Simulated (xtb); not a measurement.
**GFN2-xTB run of C2H8BGeN (SMILES C=[CH][GeH2][BH]N)**

Aim: the energy change on altering one bond length of C2H8BGeN at GFN2-xTB, from 2 runs. 

Program for the calculation: xtb 6.7.1.

19 further runs of the same task are left out: 19 set aside as unsound or not needed.

## (1) Starting point

C2H8BGeN: 13 atoms, total charge 0, spin state singlet. As SMILES, `C=[CH][GeH2][BH]N`. Geometry: a GFN2-xTB relaxation, a rough one for these elements and not checked as a minimum. This is one conformer, not always the lowest.

Bond lengths: C1–C2 1.322 Å, C2–Ge3 1.958 Å, Ge3–B4 2.024 Å, B4–N5 1.374 Å, C1–H6 1.079 Å, C1–H7 1.081 Å, C2–H8 1.084 Å, Ge3–H9 1.515 Å, Ge3–H10 1.512 Å, B4–H11 1.172 Å, N5–H12 1.008 Å, N5–H13 1.008 Å. Some angles: C1–C2–Ge3 125.3°, C2–Ge3–B4 114.7°, Ge3–B4–N5 119.6°, C1–C2–H8 118.5°, Ge3–C2–H8 116.2°, C2–C1–H6 121.2°, C2–C1–H7 123.0°, C2–Ge3–H9 104.8°, C2–Ge3–H10 103.8°, B4–Ge3–H9 115.0°.

## (2) Energy and forces at GFN2-xTB

detailed.inp reads:

```
$chrg 0
$spin 0
$end
```

mol.coord reads:

```
$coord
     -2.799478075543      3.539967257478      1.992753992940  c
     -1.194741547772      1.704929806899      2.537221883968  c
      1.550709257868      0.546773356899      0.343249853277  ge
      1.200089472705     -3.056329650402     -0.893670381597  b
      1.013327839808     -3.523677818283     -3.440699944151  n
     -2.654800643442      4.584645653693      0.247006101750  h
     -4.320896578479      4.092107436571      3.238499248816  h
     -1.421281915592      0.699633303120      4.307517317517  h
      1.722938896866      2.523067835294     -1.721427115967  h
      3.910731523129      1.074838425165      1.865329760357  h
      1.108173194003     -4.784370807805      0.489117812837  h
      0.815473514560     -5.254629153918     -4.209648401523  h
      1.069717267367     -2.146974541971     -4.755269025486  h
$end
```

Run with:

```bash
$ xtb mol.coord --grad --input detailed.inp --gfn 2 > xtb.out 2> xtb.err
```

Log:

```text
* xtb version 6.7.1
[...]
          :  # basis functions                  34          :
[...]
          :  # electrons                        28          :
[...]
          :  Hamiltonian                  GFN2-xTB          :
[...]
          :  net charge                          0          :
          :  unpaired electrons                  0          :
[...]
   *** convergence criteria satisfied after 13 iterations ***
[...]
         ::                     SUMMARY                     ::
         :::::::::::::::::::::::::::::::::::::::::::::::::::::
         :: total energy             -14.406204243673 Eh    ::
         :: gradient norm              0.000957923313 Eh/a0 ::
         :: HOMO-LUMO gap              4.189783884363 eV    ::
         ::.................................................::
         :: SCC energy               -14.610587107760 Eh    ::
         :: -> isotropic ES            0.028322402235 Eh    ::
         :: -> anisotropic ES          0.004940556451 Eh    ::
         :: -> anisotropic XC          0.008685524949 Eh    ::
         :: -> dispersion             -0.007102677846 Eh    ::
         :: repulsion energy           0.204382864087 Eh    ::
         :: add. restraining           0.000000000000 Eh    ::
         :: total charge              -0.000000000000 e     ::
         :::::::::::::::::::::::::::::::::::::::::::::::::::::
[...]
        14        2.0000           -0.3712037             -10.1010 (HOMO)
        15                         -0.2172320              -5.9112 (LUMO)
[...]
     #   Z          covCN         q      C6AA      α(0)
     1   6 c        2.850    -0.080    29.982     8.974
     2   6 c        2.795    -0.082    30.034     8.977
     3  32 ge       3.734     0.049   170.898    23.468
     4   5 b        2.730     0.229    17.961     7.099
     5   7 n        2.567    -0.305    27.876     7.841
     6   1 h        0.926     0.034     2.537     2.491
     7   1 h        0.926     0.026     2.645     2.543
     8   1 h        0.925     0.025     2.655     2.548
     9   1 h        0.934    -0.065     4.465     3.304
    10   1 h        0.935    -0.052     4.149     3.185
    11   1 h        0.938    -0.110     5.911     3.801
    12   1 h        0.860     0.162     1.321     1.800
    13   1 h        0.860     0.169     1.277     1.770
[...]
     #   Z sym  total        # sym  WBO       # sym  WBO       # sym  WBO
 ---------------------------------------------------------------------------
     1   6 c    3.993 --     2 c    1.982     6 h    0.974     7 h    0.972
     2   6 c    3.974 --     1 c    1.982     8 h    0.961     3 ge   0.913
     3  32 ge   3.516 --     2 c    0.913     9 h    0.872    10 h    0.867
                             4 b    0.788
     4   5 b    3.437 --     5 n    1.495    11 h    0.970     3 ge   0.788
     5   7 n    3.413 --     4 b    1.495    12 h    0.956    13 h    0.955
     6   1 h    0.999 --     1 c    0.974
     7   1 h    0.999 --     1 c    0.972
     8   1 h    0.999 --     2 c    0.961
     9   1 h    0.996 --     3 ge   0.872
    10   1 h    0.997 --     3 ge   0.867
    11   1 h    0.988 --     4 b    0.970
    12   1 h    0.973 --     5 n    0.956
[...]
molecular dipole:
                 x           y           z       tot (Debye)
 q only:       -0.000      -0.652      -0.832
   full:       -0.255      -0.897      -0.986       3.449
molecular quadrupole (traceless):
[...]
          | TOTAL ENERGY              -14.406204243673 Eh   |
          | GRADIENT NORM               0.000957923313 Eh/α |
          | HOMO-LUMO GAP               4.189783884363 eV   |
           -------------------------------------------------
[...]
```

Standard error:

```text
normal termination of xtb
```

Wall time 0.039 s (1 thread of Intel Xeon Platinum 8488C (Sapphire Rapids), shared host).

## (3) The distorted shape

.CHRG reads:

```
0
```

.UHF reads:

```
0
```

mol.xyz reads:

```xyz
13

C     -2.48050000     1.64972200     0.41017000
C     -1.63131000     0.67866200     0.69829000
Ge    -0.17848000     0.06579200    -0.46271000
B     -0.36402000    -1.84088800    -1.11726000
N     -0.46285000    -2.08819800    -2.46509000
H     -2.40394000     2.20254200    -0.51364000
H     -3.28560000     1.94190200     1.06939000
H     -1.75119000     0.14668200     1.63509000
H     -0.08734000     1.11160200    -1.55529000
H      2.06947000     0.56878000     0.98709000
H     -0.41266000    -2.75532800    -0.38552000
H     -0.56755000    -3.00417800    -2.87200000
H     -0.43301000    -1.35967800    -3.16073000
```

Run with:

```bash
$ xtb mol.xyz --json --grad --gfn 2 > xtb.out 2> xtb.err
```

Log (excerpt; [...] marks lines left out):

```text
* xtb version 6.7.1
[...]
          :  # basis functions                  34          :
[...]
          :  # electrons                        28          :
[...]
          :  Hamiltonian                  GFN2-xTB          :
[...]
          :  net charge                          0          :
          :  unpaired electrons                  0          :
[...]
   *** convergence criteria satisfied after 18 iterations ***
[...]
         ::                     SUMMARY                     ::
         :::::::::::::::::::::::::::::::::::::::::::::::::::::
         :: total energy             -14.324943780654 Eh    ::
         :: gradient norm              0.050697316974 Eh/a0 ::
         :: HOMO-LUMO gap              1.475851713657 eV    ::
         ::.................................................::
         :: SCC energy               -14.523543947983 Eh    ::
         :: -> isotropic ES            0.031726080968 Eh    ::
         :: -> anisotropic ES          0.006268862716 Eh    ::
         :: -> anisotropic XC          0.010612143825 Eh    ::
         :: -> dispersion             -0.008105106580 Eh    ::
         :: repulsion energy           0.198600167329 Eh    ::
         :: add. restraining           0.000000000000 Eh    ::
         :: total charge               0.000000000000 e     ::
         :::::::::::::::::::::::::::::::::::::::::::::::::::::
[...]
        14        2.0000           -0.3367106              -9.1624 (HOMO)
        15                         -0.2824740              -7.6865 (LUMO)
[...]
molecular dipole:
                 x           y           z       tot (Debye)
 q only:       -1.170      -0.958      -1.486
   full:       -1.592      -1.183      -1.809       6.824
molecular quadrupole (traceless):
[...]
          | TOTAL ENERGY              -14.324943780654 Eh   |
          | GRADIENT NORM               0.050697316974 Eh/α |
          | HOMO-LUMO GAP               1.475851713657 eV   |
           -------------------------------------------------
[...]
```

Standard error:

```text
normal termination of xtb
```

Run time: 0.044 s. Hardware: 1 thread of Intel Xeon Platinum 8488C (Sapphire Rapids), shared host.

## (4) Summary of results

Level: GFN2-xTB.

| quantity | value |
| --- | --- |
| first shape: total energy | -14.40620 Eh |
| first shape: dipole moment | 3.45 D |
| first shape: HOMO energy | -10.10 eV |
| first shape: LUMO energy | -5.91 eV |
| first shape: HOMO–LUMO gap | 4.19 eV |
| first shape: dispersion energy | -18.65 kJ/mol |
| first shape: largest force on an atom | 0.027 eV/Å |
| first shape: mean polarisability (D4 model) | 77.8 bohr³ |
| distorted shape: total energy | -14.32494 Eh |
| distorted shape: dipole moment | 6.82 D |
| distorted shape: HOMO energy | -9.16 eV |
| distorted shape: LUMO energy | -7.69 eV |
| distorted shape: HOMO–LUMO gap | 1.48 eV |
| distorted shape: dispersion energy | -21.28 kJ/mol |
| distorted shape: largest force on an atom | 1.838 eV/Å |
| distorted shape: mean polarisability (D4 model) | 90.7 bohr³ |
| energy change with the Ge3–H10 bond stretched from 1.512 to 2.722 Å | 2.211 eV |

With the Ge3–H10 bond stretched from 1.512 to 2.722 Å the energy rises by 2.21 eV (213 kJ/mol). Mulliken charges (distorted shape) run from -0.30 on N5 to +0.24 on B4.
